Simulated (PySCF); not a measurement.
# CH₇BClNSi: core binding energies at several levels of theory, part 2 of 4

PySCF 2.14.0. Atoms count from 0.

**5. X-ray photoelectron lines: PBE0, X2C**

The job: settings as JSON, then the geometry in Å.

```
{"job": {"kind": "xps", "xc": "PBE0"}, "charge": 0, "multiplicity": 1}
N     -1.991448     0.066784     0.013348
B     -0.877208    -0.053996    -0.814921
C      0.430496    -0.796057    -0.334890
Si     1.515760     0.340625     0.668567
Cl     1.864016     2.100521    -0.379654
H     -2.826040     0.564711    -0.264665
H     -2.041534    -0.316379     0.949147
H     -0.937509     0.456855    -1.910718
H      1.021166    -1.168268    -1.186720
H      0.204724    -1.651328     0.328740
H      2.847477    -0.260054     0.972454
H      0.846962     0.712020     1.950246
```

With the program's defaults for keys left out, this is: delta-SCF UKS PBE0, pcX-2 on the ionised atom, pcseg-1 elsewhere, spin-free X2C.

The log of the run:

```text
ground state, core basis on atom 0 (N), 144 functions
  cycle   1  E = -873.06837502  |g| = 4.67e-01
  cycle   2  E = -873.05176763  |g| = 5.44e-01
  cycle   3  E = -873.12543148  |g| = 4.98e-02
  cycle   4  E = -873.12583964  |g| = 2.72e-02
  cycle   5  E = -873.12601195  |g| = 4.25e-03
  cycle   6  E = -873.12601661  |g| = 1.35e-03
  cycle   7  E = -873.12601765  |g| = 2.84e-04
  E(ground) = -873.12664176 Eh
hole in N 1s of atom 0
  cycle   1  E = -857.55879851  |g| = 1.87e+00
  cycle   2  E = -857.32854499  |g| = 1.79e+00
  cycle   3  E = -858.22963654  |g| = 2.44e-01
  cycle   4  E = -858.24723909  |g| = 6.50e-02
  cycle   5  E = -858.24930146  |g| = 1.94e-02
  cycle   6  E = -858.24949801  |g| = 2.74e-03
  cycle   7  E = -858.24950243  |g| = 1.40e-03
  cycle   8  E = -858.24950339  |g| = 4.54e-04
  E(ion) = -858.25017363 Eh   <S^2> = 0.7599   hole on atom = 1.000   binding energy = 404.809 eV
ground state, core basis on atom 1 (B), 144 functions
  cycle   1  E = -873.11007978  |g| = 4.76e-02
  cycle   2  E = -873.11003357  |g| = 2.33e-02
  cycle   3  E = -873.11007374  |g| = 1.94e-02
  cycle   4  E = -873.11015567  |g| = 1.72e-03
  cycle   5  E = -873.11015686  |g| = 1.20e-04
  E(ground) = -873.11078361 Eh
hole in B 1s of atom 1
  cycle   1  E = -865.52155534  |g| = 1.17e+00
  cycle   2  E = -863.77177653  |g| = 1.73e+00
  cycle   3  E = -865.76346018  |g| = 4.98e-01
  cycle   4  E = -865.90759729  |g| = 2.24e-01
  cycle   5  E = -865.92579096  |g| = 1.24e-01
  cycle   6  E = -865.93254532  |g| = 3.28e-02
  cycle   7  E = -865.93313631  |g| = 9.50e-03
  cycle   8  E = -865.93321109  |g| = 3.71e-03
  cycle   9  E = -865.93323744  |g| = 2.25e-03
  cycle  10  E = -865.93325768  |g| = 9.50e-04
  cycle  11  E = -865.93326271  |g| = 3.38e-04
  E(ion) = -865.93385121 Eh   <S^2> = 0.7817   hole on atom = 1.000   binding energy = 195.294 eV
ground state, core basis on atom 2 (C), 144 functions
  cycle   1  E = -873.11497091  |g| = 5.78e-02
  cycle   2  E = -873.11496237  |g| = 1.40e-02
  cycle   3  E = -873.11495137  |g| = 1.57e-02
  cycle   4  E = -873.11501431  |g| = 1.40e-03
  cycle   5  E = -873.11501616  |g| = 2.38e-04
  E(ground) = -873.11547114 Eh
hole in C 1s of atom 2
  cycle   1  E = -861.90859371  |g| = 1.52e+00
  cycle   2  E = -861.49263456  |g| = 1.63e+00
  cycle   3  E = -862.44211285  |g| = 2.79e-01
  cycle   4  E = -862.46786103  |g| = 1.39e-01
  cycle   5  E = -862.47656126  |g| = 2.90e-02
  cycle   6  E = -862.47691659  |g| = 6.69e-03
  cycle   7  E = -862.47694431  |g| = 2.07e-03
  cycle   8  E = -862.47694726  |g| = 7.20e-04
  cycle   9  E = -862.47694975  |g| = 2.34e-04
  E(ion) = -862.47740752 Eh   <S^2> = 0.7625   hole on atom = 1.000   binding energy = 289.476 eV
ground state, core basis on atom 3 (Si), 155 functions
  cycle   1  E = -873.18416883  |g| = 2.09e-01
  cycle   2  E = -873.18422041  |g| = 3.21e-02
  cycle   3  E = -873.18423527  |g| = 2.56e-02
  cycle   4  E = -873.18437487  |g| = 3.24e-03
  cycle   5  E = -873.18437906  |g| = 5.12e-04
  cycle   6  E = -873.18437951  |g| = 1.05e-04
  E(ground) = -873.18488694 Eh
hole in Si 1s of atom 3
  cycle   1  E = -804.29578240  |g| = 4.39e+00
  cycle   2  E = -804.55444969  |g| = 1.99e+00
  cycle   3  E = -805.07870562  |g| = 7.06e-01
  cycle   4  E = -805.33979859  |g| = 2.44e-01
  cycle   5  E = -805.37498554  |g| = 4.60e-02
  cycle   6  E = -805.37586081  |g| = 2.25e-02
  cycle   7  E = -805.37608812  |g| = 5.74e-03
  cycle   8  E = -805.37610595  |g| = 9.85e-04
  cycle   9  E = -805.37610596  |g| = 2.85e-04
  E(ion) = -805.37662101 Eh   <S^2> = 0.7519   hole on atom = 1.000   binding energy = 1845.157 eV
hole in Si 2p of atom 3
  cycle   1  E = -868.90771322  |g| = 1.23e+00
  cycle   2  E = -868.82947141  |g| = 1.05e+00
  cycle   3  E = -869.19601465  |g| = 2.60e-01
  cycle   4  E = -869.23639512  |g| = 6.10e-02
  cycle   5  E = -869.23839392  |g| = 2.09e-02
  cycle   6  E = -869.23860636  |g| = 6.17e-03
  cycle   7  E = -869.23862411  |g| = 1.20e-03
  cycle   8  E = -869.23862537  |g| = 4.06e-04
  E(ion) = -869.23910356 Eh   <S^2> = 0.7530   hole on atom = 1.002   binding energy = 107.370 eV
  2p3/2 = 107.102 eV   2p1/2 = 107.723 eV
ground state, core basis on atom 4 (Cl), 155 functions
  cycle   1  E = -873.30042272  |g| = 3.24e-01
  cycle   2  E = -873.30055614  |g| = 3.15e-02
  cycle   3  E = -873.30058338  |g| = 1.95e-02
  cycle   4  E = -873.30065637  |g| = 3.67e-03
  cycle   5  E = -873.30065970  |g| = 6.58e-04
  cycle   6  E = -873.30065927  |g| = 1.11e-04
  E(ground) = -873.30108490 Eh
hole in Cl 1s of atom 4
  cycle   1  E = -768.22908960  |g| = 5.51e+00
  cycle   2  E = -768.97562380  |g| = 1.95e+00
  cycle   3  E = -769.40530092  |g| = 4.54e-01
  cycle   4  E = -769.46963249  |g| = 1.28e-01
  cycle   5  E = -769.47673407  |g| = 4.17e-02
  cycle   6  E = -769.47757419  |g| = 4.54e-03
  cycle   7  E = -769.47758204  |g| = 2.65e-03
  cycle   8  E = -769.47758514  |g| = 5.63e-04
  cycle   9  E = -769.47758608  |g| = 1.05e-04
  E(ion) = -769.47808168 Eh   <S^2> = 0.7512   hole on atom = 1.000   binding energy = 2825.168 eV
hole in Cl 2p of atom 4
  cycle   1  E = -865.28006509  |g| = 1.66e+00
  cycle   2  E = -865.47884309  |g| = 1.06e+00
  cycle   3  E = -865.73698479  |g| = 9.62e-02
  cycle   4  E = -865.73990238  |g| = 6.54e-02
  cycle   5  E = -865.74208863  |g| = 1.33e-02
  cycle   6  E = -865.74217119  |g| = 2.55e-03
  cycle   7  E = -865.74217445  |g| = 9.83e-04
  cycle   8  E = -865.74217512  |g| = 3.14e-04
  E(ion) = -865.74259682 Eh   <S^2> = 0.7523   hole on atom = 1.001   binding energy = 205.677 eV
  2p3/2 = 205.038 eV   2p1/2 = 206.684 eV
```

Run time: 45 s. Hardware: 1 thread of Arm Neoverse V1, shared host; peak memory 0.65 GiB.

The holes in one table. −ε is the ground-state orbital energy:

```
       hole  stands for                   environment  ΔSCF (eV; 2p as the shell's mean)  −ε (eV)   ⟨S²⟩
  N1s on N0          N0     nitrogen bonded to B, 2 H                             404.81    391.7  0.760
  B1s on B1          B1       boron bonded to C, N, H                             195.29    184.4  0.782
  C1s on C2          C2    sp3 CH2 bonded to B and Si                             289.48    278.0  0.763
Si1s on Si3         Si3  silicon bonded to C, Cl, 2 H                            1845.16   1807.5  0.752
Si2p on Si3         Si3  silicon bonded to C, Cl, 2 H                             107.31    100.3  0.753
Cl1s on Cl4         Cl4         chlorine bonded to Si                            2825.17   2776.7  0.751
Cl2p on Cl4         Cl4         chlorine bonded to Si                             205.59    197.1  0.752
```

With the spin-orbit splitting: Si3 2p3/2 107.10, 2p1/2 107.72 eV; Cl4 2p3/2 205.04, 2p1/2 206.68 eV. The table gives each 2p level as the mean over the whole 2p shell (two parts 2p3/2, one part 2p1/2), which differs a little from the single hole in the log.

**6. Core holes by ΔSCF: PBE, X2C**

The job, as its differences from that of step 5:

```diff
@@ -1,2 +1,2 @@
-{"job": {"kind": "xps", "xc": "PBE0"}, "charge": 0, "multiplicity": 1}
+{"job": {"kind": "xps", "xc": "PBE"}, "charge": 0, "multiplicity": 1}
 N     -1.991448     0.066784     0.013348
```

With the program's defaults for keys left out, this is: delta-SCF UKS PBE, pcX-2 on the ionised atom, pcseg-1 elsewhere, spin-free X2C.

The log of the run:

```text
ground state, core basis on atom 0 (N), 144 functions
  cycle   1  E = -872.94639453  |g| = 6.08e-01
  cycle   2  E = -872.78735084  |g| = 9.91e-01
  cycle   3  E = -873.04144070  |g| = 9.99e-02
  cycle   4  E = -873.04345020  |g| = 5.47e-02
  cycle   5  E = -873.04415442  |g| = 1.18e-02
  cycle   6  E = -873.04419080  |g| = 3.70e-03
  cycle   7  E = -873.04419638  |g| = 7.38e-04
  cycle   8  E = -873.04419619  |g| = 2.08e-04
  E(ground) = -873.04496284 Eh
hole in N 1s of atom 0
  cycle   1  E = -857.48683069  |g| = 1.88e+00
  cycle   2  E = -850.60863190  |g| = 3.23e+00
  cycle   3  E = -857.64798781  |g| = 8.11e-01
  cycle   4  E = -858.11453351  |g| = 3.18e-01
  cycle   5  E = -858.16623019  |g| = 1.41e-01
  cycle   6  E = -858.17645352  |g| = 6.67e-02
  cycle   7  E = -858.17905447  |g| = 1.18e-02
  cycle   8  E = -858.17911826  |g| = 3.32e-03
  cycle   9  E = -858.17912363  |g| = 1.37e-03
  cycle  10  E = -858.17912472  |g| = 1.79e-04
  E(ion) = -858.17995021 Eh   <S^2> = 0.7581   hole on atom = 1.000   binding energy = 404.498 eV
ground state, core basis on atom 1 (B), 144 functions
  cycle   1  E = -873.02863719  |g| = 5.78e-02
  cycle   2  E = -873.02846736  |g| = 3.23e-02
  cycle   3  E = -873.02836345  |g| = 3.87e-02
  cycle   4  E = -873.02871141  |g| = 4.77e-03
  cycle   5  E = -873.02871849  |g| = 4.14e-04
  E(ground) = -873.02950147 Eh
hole in B 1s of atom 1
  cycle   1  E = -865.45211970  |g| = 1.18e+00
  cycle   2  E = -863.18318099  |g| = 2.03e+00
  cycle   3  E = -865.66050985  |g| = 5.51e-01
  cycle   4  E = -865.79247697  |g| = 4.02e-01
  cycle   5  E = -865.85213070  |g| = 1.89e-01
  cycle   6  E = -865.86638921  |g| = 7.25e-02
  cycle   7  E = -865.86940811  |g| = 1.84e-02
  cycle   8  E = -865.86960620  |g| = 4.44e-03
  cycle   9  E = -865.86961962  |g| = 1.68e-03
  cycle  10  E = -865.86962353  |g| = 7.36e-04
  cycle  11  E = -865.86962292  |g| = 3.62e-04
  E(ion) = -865.87035318 Eh   <S^2> = 0.7748   hole on atom = 1.000   binding energy = 194.810 eV
ground state, core basis on atom 2 (C), 144 functions
  cycle   1  E = -873.03291001  |g| = 7.26e-02
  cycle   2  E = -873.03276894  |g| = 2.84e-02
  cycle   3  E = -873.03259855  |g| = 3.83e-02
  cycle   4  E = -873.03299420  |g| = 5.91e-03
  cycle   5  E = -873.03299981  |g| = 8.76e-04
  cycle   6  E = -873.03300083  |g| = 2.17e-04
  E(ground) = -873.03357462 Eh
hole in C 1s of atom 2
  cycle   1  E = -861.83833256  |g| = 1.53e+00
  cycle   2  E = -860.73938680  |g| = 2.08e+00
  cycle   3  E = -862.31977237  |g| = 4.25e-01
  cycle   4  E = -862.33757901  |g| = 3.75e-01
  cycle   5  E = -862.40581748  |g| = 7.80e-02
  cycle   6  E = -862.40827832  |g| = 2.89e-02
  cycle   7  E = -862.40879231  |g| = 4.53e-03
  cycle   8  E = -862.40880360  |g| = 9.89e-04
  cycle   9  E = -862.40880515  |g| = 2.13e-04
  E(ion) = -862.40937984 Eh   <S^2> = 0.7604   hole on atom = 1.000   binding energy = 289.099 eV
ground state, core basis on atom 3 (Si), 155 functions
  cycle   1  E = -873.10265387  |g| = 2.68e-01
  cycle   2  E = -873.10255530  |g| = 5.14e-02
  cycle   3  E = -873.10232530  |g| = 5.17e-02
  cycle   4  E = -873.10292731  |g| = 9.18e-03
  cycle   5  E = -873.10295293  |g| = 1.96e-03
  cycle   6  E = -873.10295381  |g| = 4.64e-04
  E(ground) = -873.10358586 Eh
hole in Si 1s of atom 3
  cycle   1  E = -804.24965302  |g| = 4.42e+00
  cycle   2  E = -802.13992206  |g| = 2.81e+00
  cycle   3  E = -793.65014009  |g| = 3.39e+00
  cycle   4  E = -804.95930008  |g| = 7.74e-01
  cycle   5  E = -805.00360753  |g| = 7.17e-01
  cycle   6  E = -805.33023843  |g| = 1.21e-01
  cycle   7  E = -805.33686049  |g| = 6.93e-02
  cycle   8  E = -805.33935771  |g| = 2.03e-02
  cycle   9  E = -805.33962037  |g| = 4.93e-03
  cycle  10  E = -805.33962851  |g| = 2.22e-03
  cycle  11  E = -805.33963151  |g| = 9.10e-04
  cycle  12  E = -805.33963177  |g| = 1.94e-04
  E(ion) = -805.34028047 Eh   <S^2> = 0.7515   hole on atom = 1.000   binding energy = 1843.933 eV
hole in Si 2p of atom 3
  cycle   1  E = -868.83703758  |g| = 1.23e+00
  cycle   2  E = -867.76930479  |g| = 1.69e+00
  cycle   3  E = -868.94887944  |g| = 6.27e-01
  cycle   4  E = -869.15543267  |g| = 1.88e-01
  cycle   5  E = -869.16165177  |g| = 1.34e-01
  cycle   6  E = -869.17075741  |g| = 3.42e-02
  cycle   7  E = -869.17145357  |g| = 6.80e-03
  cycle   8  E = -869.17148322  |g| = 1.99e-03
  cycle   9  E = -869.17148461  |g| = 6.46e-04
  cycle  10  E = -869.17148545  |g| = 2.92e-04
  E(ion) = -869.17208356 Eh   <S^2> = 0.7519   hole on atom = 1.002   binding energy = 106.982 eV
  2p3/2 = 106.700 eV   2p1/2 = 107.329 eV
ground state, core basis on atom 4 (Cl), 155 functions
  cycle   1  E = -873.21972278  |g| = 4.13e-01
  cycle   2  E = -873.21974110  |g| = 5.30e-02
  cycle   3  E = -873.21955090  |g| = 4.93e-02
  cycle   4  E = -873.22013180  |g| = 1.16e-02
  cycle   5  E = -873.22015939  |g| = 4.60e-03
  cycle   6  E = -873.22016290  |g| = 6.96e-04
  cycle   7  E = -873.22016370  |g| = 1.59e-04
  E(ground) = -873.22070670 Eh
hole in Cl 1s of atom 4
  cycle   1  E = -768.19345679  |g| = 5.56e+00
  cycle   2  E = -767.21019797  |g| = 2.69e+00
  cycle   3  E = -753.09575546  |g| = 3.14e+00
  cycle   4  E = -769.39299633  |g| = 2.86e-01
  cycle   5  E = -769.39711847  |g| = 3.28e-01
  cycle   6  E = -769.44556139  |g| = 1.09e-01
  cycle   7  E = -769.45089019  |g| = 3.38e-02
  cycle   8  E = -769.45150637  |g| = 6.24e-03
  cycle   9  E = -769.45152443  |g| = 1.68e-03
  cycle  10  E = -769.45152657  |g| = 9.09e-04
  cycle  11  E = -769.45152629  |g| = 1.63e-04
  E(ion) = -769.45217577 Eh   <S^2> = 0.7509   hole on atom = 1.000   binding energy = 2823.686 eV
hole in Cl 2p of atom 4
  cycle   1  E = -865.21199308  |g| = 1.67e+00
  cycle   2  E = -864.28526158  |g| = 1.77e+00
  cycle   3  E = -865.37575498  |g| = 7.50e-01
  cycle   4  E = -865.65426025  |g| = 2.26e-01
  cycle   5  E = -865.66818007  |g| = 1.31e-01
  cycle   6  E = -865.67636139  |g| = 5.00e-02
  cycle   7  E = -865.67768480  |g| = 7.95e-03
  cycle   8  E = -865.67771825  |g| = 2.84e-03
  cycle   9  E = -865.67772372  |g| = 7.84e-04
  cycle  10  E = -865.67772378  |g| = 1.53e-04
  E(ion) = -865.67827228 Eh   <S^2> = 0.7513   hole on atom = 1.001   binding energy = 205.240 eV
  2p3/2 = 204.574 eV   2p1/2 = 206.234 eV
```

Wall time 24 s (1 thread of Arm Neoverse V1, shared host); peak memory 0.61 GiB.

The holes in one table. −ε is the ground-state orbital energy:

```
       hole  stands for                   environment  ΔSCF (eV; 2p as the shell's mean)  −ε (eV)   ⟨S²⟩
  N1s on N0          N0     nitrogen bonded to B, 2 H                             404.50    380.9  0.758
  B1s on B1          B1       boron bonded to C, N, H                             194.81    176.8  0.775
  C1s on C2          C2    sp3 CH2 bonded to B and Si                             289.10    268.7  0.760
Si1s on Si3         Si3  silicon bonded to C, Cl, 2 H                            1843.93   1784.3  0.751
Si2p on Si3         Si3  silicon bonded to C, Cl, 2 H                             106.91     94.8  0.752
Cl1s on Cl4         Cl4         chlorine bonded to Si                            2823.69   2748.0  0.751
Cl2p on Cl4         Cl4         chlorine bonded to Si                             205.13    189.8  0.751
```

With the spin-orbit splitting: Si3 2p3/2 106.70, 2p1/2 107.33 eV; Cl4 2p3/2 204.57, 2p1/2 206.23 eV. The table gives each 2p level as the mean over the whole 2p shell (two parts 2p3/2, one part 2p1/2), which differs a little from the single hole in the log.

**7. Core-electron binding energies: HF, X2C**

The job, as its differences from that of step 6:

```diff
@@ -1,2 +1,2 @@
-{"job": {"kind": "xps", "xc": "PBE"}, "charge": 0, "multiplicity": 1}
+{"job": {"kind": "xps", "xc": "HF"}, "charge": 0, "multiplicity": 1}
 N     -1.991448     0.066784     0.013348
```

Method: delta-SCF UKS HF, pcX-2 on the ionised atom, pcseg-1 elsewhere, spin-free X2C.

The log of the run:

```text
ground state, core basis on atom 0 (N), 144 functions
  cycle   1  E = -871.35979761  |g| = 4.08e-01
  cycle   2  E = -871.41894105  |g| = 1.32e-01
  cycle   3  E = -871.42481489  |g| = 4.53e-02
  cycle   4  E = -871.42558741  |g| = 9.69e-03
  cycle   5  E = -871.42561619  |g| = 2.79e-03
  cycle   6  E = -871.42561984  |g| = 6.08e-04
  cycle   7  E = -871.42562011  |g| = 1.48e-04
  E(ground) = -871.42562011 Eh
hole in N 1s of atom 0
  cycle   1  E = -855.85757989  |g| = 1.84e+00
  cycle   2  E = -856.29868421  |g| = 9.70e-01
  cycle   3  E = -856.54080682  |g| = 9.89e-02
  cycle   4  E = -856.54435345  |g| = 2.12e-02
  cycle   5  E = -856.54485555  |g| = 1.17e-02
  cycle   6  E = -856.54504084  |g| = 4.84e-03
  cycle   7  E = -856.54507707  |g| = 1.63e-03
  cycle   8  E = -856.54508134  |g| = 3.75e-04
  E(ion) = -856.54508134 Eh   <S^2> = 0.7743   hole on atom = 1.000   binding energy = 404.920 eV
ground state, core basis on atom 1 (B), 144 functions
  cycle   1  E = -871.40909482  |g| = 2.57e-02
  cycle   2  E = -871.40918095  |g| = 6.58e-03
  cycle   3  E = -871.40918957  |g| = 3.04e-03
  cycle   4  E = -871.40919161  |g| = 3.77e-04
  E(ground) = -871.40919161 Eh
hole in B 1s of atom 1
  cycle   1  E = -863.81241746  |g| = 1.16e+00
  cycle   2  E = -864.09851457  |g| = 5.03e-01
  cycle   3  E = -864.20245569  |g| = 1.31e-01
  cycle   4  E = -864.21001660  |g| = 3.51e-02
  cycle   5  E = -864.21084451  |g| = 1.50e-02
  cycle   6  E = -864.21137644  |g| = 1.09e-02
  cycle   7  E = -864.21188441  |g| = 8.61e-03
  cycle   8  E = -864.21228183  |g| = 7.46e-03
  cycle   9  E = -864.21285161  |g| = 5.86e-03
  cycle  10  E = -864.21335132  |g| = 3.49e-03
  cycle  11  E = -864.21344224  |g| = 1.27e-03
  cycle  12  E = -864.21345634  |g| = 5.49e-04
  cycle  13  E = -864.21345693  |g| = 1.54e-04
  E(ion) = -864.21345693 Eh   <S^2> = 0.9285   hole on atom = 1.000   binding energy = 195.806 eV
ground state, core basis on atom 2 (C), 144 functions
  cycle   1  E = -871.41522472  |g| = 2.61e-02
  cycle   2  E = -871.41529906  |g| = 3.65e-03
  cycle   3  E = -871.41530288  |g| = 1.43e-03
  cycle   4  E = -871.41530349  |g| = 3.63e-04
  E(ground) = -871.41530349 Eh
hole in C 1s of atom 2
  cycle   1  E = -860.20498482  |g| = 1.50e+00
  cycle   2  E = -860.56002588  |g| = 7.80e-01
  cycle   3  E = -860.76413456  |g| = 1.04e-01
  cycle   4  E = -860.76864353  |g| = 2.19e-02
  cycle   5  E = -860.76909546  |g| = 1.41e-02
  cycle   6  E = -860.76941262  |g| = 7.07e-03
  cycle   7  E = -860.76953262  |g| = 1.85e-03
  cycle   8  E = -860.76953974  |g| = 6.06e-04
  cycle   9  E = -860.76954032  |g| = 2.60e-04
  E(ion) = -860.76954032 Eh   <S^2> = 0.7817   hole on atom = 1.000   binding energy = 289.686 eV
ground state, core basis on atom 3 (Si), 155 functions
  cycle   1  E = -871.48581052  |g| = 7.35e-02
  cycle   2  E = -871.48604290  |g| = 8.65e-03
  cycle   3  E = -871.48605772  |g| = 2.80e-03
  cycle   4  E = -871.48606005  |g| = 7.22e-04
  cycle   5  E = -871.48606033  |g| = 1.80e-04
  E(ground) = -871.48606033 Eh
hole in Si 1s of atom 3
  cycle   1  E = -802.50663924  |g| = 4.32e+00
  cycle   2  E = -803.42503741  |g| = 1.04e+00
  cycle   3  E = -803.55128308  |g| = 1.30e-01
  cycle   4  E = -803.55852172  |g| = 3.59e-02
  cycle   5  E = -803.55928752  |g| = 6.32e-03
  cycle   6  E = -803.55935244  |g| = 2.65e-03
  cycle   7  E = -803.55936676  |g| = 1.51e-03
  cycle   8  E = -803.55937174  |g| = 7.97e-04
  cycle   9  E = -803.55937367  |g| = 3.19e-04
  E(ion) = -803.55937367 Eh   <S^2> = 0.7549   hole on atom = 1.000   binding energy = 1848.379 eV
hole in Si 2p of atom 3
  cycle   1  E = -867.22105612  |g| = 1.21e+00
  cycle   2  E = -867.49170394  |g| = 4.40e-01
  cycle   3  E = -867.54170757  |g| = 5.26e-02
  cycle   4  E = -867.54337099  |g| = 1.78e-02
  cycle   5  E = -867.54367792  |g| = 6.64e-03
  cycle   6  E = -867.54378198  |g| = 3.36e-03
  cycle   7  E = -867.54381034  |g| = 1.84e-03
  cycle   8  E = -867.54381949  |g| = 7.43e-04
  cycle   9  E = -867.54382103  |g| = 2.16e-04
  E(ion) = -867.54382103 Eh   <S^2> = 0.7623   hole on atom = 1.002   binding energy = 107.274 eV
  2p3/2 = 107.053 eV   2p1/2 = 107.647 eV
ground state, core basis on atom 4 (Cl), 155 functions
  cycle   1  E = -871.59904632  |g| = 1.15e-01
  cycle   2  E = -871.59924133  |g| = 9.35e-03
  cycle   3  E = -871.59925086  |g| = 2.29e-03
  cycle   4  E = -871.59925212  |g| = 6.45e-04
  cycle   5  E = -871.59925239  |g| = 2.12e-04
  E(ground) = -871.59925239 Eh
hole in Cl 1s of atom 4
  cycle   1  E = -766.40783338  |g| = 5.42e+00
  cycle   2  E = -767.51287981  |g| = 1.14e+00
  cycle   3  E = -767.62455583  |g| = 1.00e-01
  cycle   4  E = -767.62629176  |g| = 1.25e-02
  cycle   5  E = -767.62635520  |g| = 3.41e-03
  cycle   6  E = -767.62636476  |g| = 1.33e-03
  cycle   7  E = -767.62636671  |g| = 4.17e-04
  E(ion) = -767.62636671 Eh   <S^2> = 0.7526   hole on atom = 1.000   binding energy = 2829.246 eV
hole in Cl 2p of atom 4
  cycle   1  E = -863.58855468  |g| = 1.63e+00
  cycle   2  E = -863.99437499  |g| = 5.52e-01
  cycle   3  E = -864.03881150  |g| = 2.76e-02
  cycle   4  E = -864.03925267  |g| = 9.21e-03
  cycle   5  E = -864.03933240  |g| = 4.21e-03
  cycle   6  E = -864.03935451  |g| = 1.65e-03
  cycle   7  E = -864.03935861  |g| = 4.97e-04
  E(ion) = -864.03935861 Eh   <S^2> = 0.7578   hole on atom = 1.001   binding energy = 205.715 eV
  2p3/2 = 205.162 eV   2p1/2 = 206.768 eV
```

Run time: 26 s. Hardware: 1 thread of Arm Neoverse V1, shared host; peak memory 0.56 GiB.

The holes in one table. −ε is the ground-state orbital energy:

```
       hole  stands for                   environment  ΔSCF (eV; 2p as the shell's mean)  −ε (eV)   ⟨S²⟩
  N1s on N0          N0     nitrogen bonded to B, 2 H                             404.92    423.6  0.774
  B1s on B1          B1       boron bonded to C, N, H                  195.81 (doubtful)    206.7  0.928
  C1s on C2          C2    sp3 CH2 bonded to B and Si                             289.69    305.0  0.782
Si1s on Si3         Si3  silicon bonded to C, Cl, 2 H                            1848.38   1877.0  0.755
Si2p on Si3         Si3  silicon bonded to C, Cl, 2 H                             107.25    116.0  0.762
Cl1s on Cl4         Cl4         chlorine bonded to Si                            2829.25   2862.4  0.753
Cl2p on Cl4         Cl4         chlorine bonded to Si                             205.70    218.0  0.758
```

Doubtful: the ion did not converge, its hole moved, or its ⟨S²⟩ is well above 0.75.

With the spin-orbit splitting: Si3 2p3/2 107.05, 2p1/2 107.65 eV; Cl4 2p3/2 205.16, 2p1/2 206.77 eV. The table gives each 2p level as the mean over the whole 2p shell (two parts 2p3/2, one part 2p1/2), which differs a little from the single hole in the log.

(Continued in part 3 of 4.)
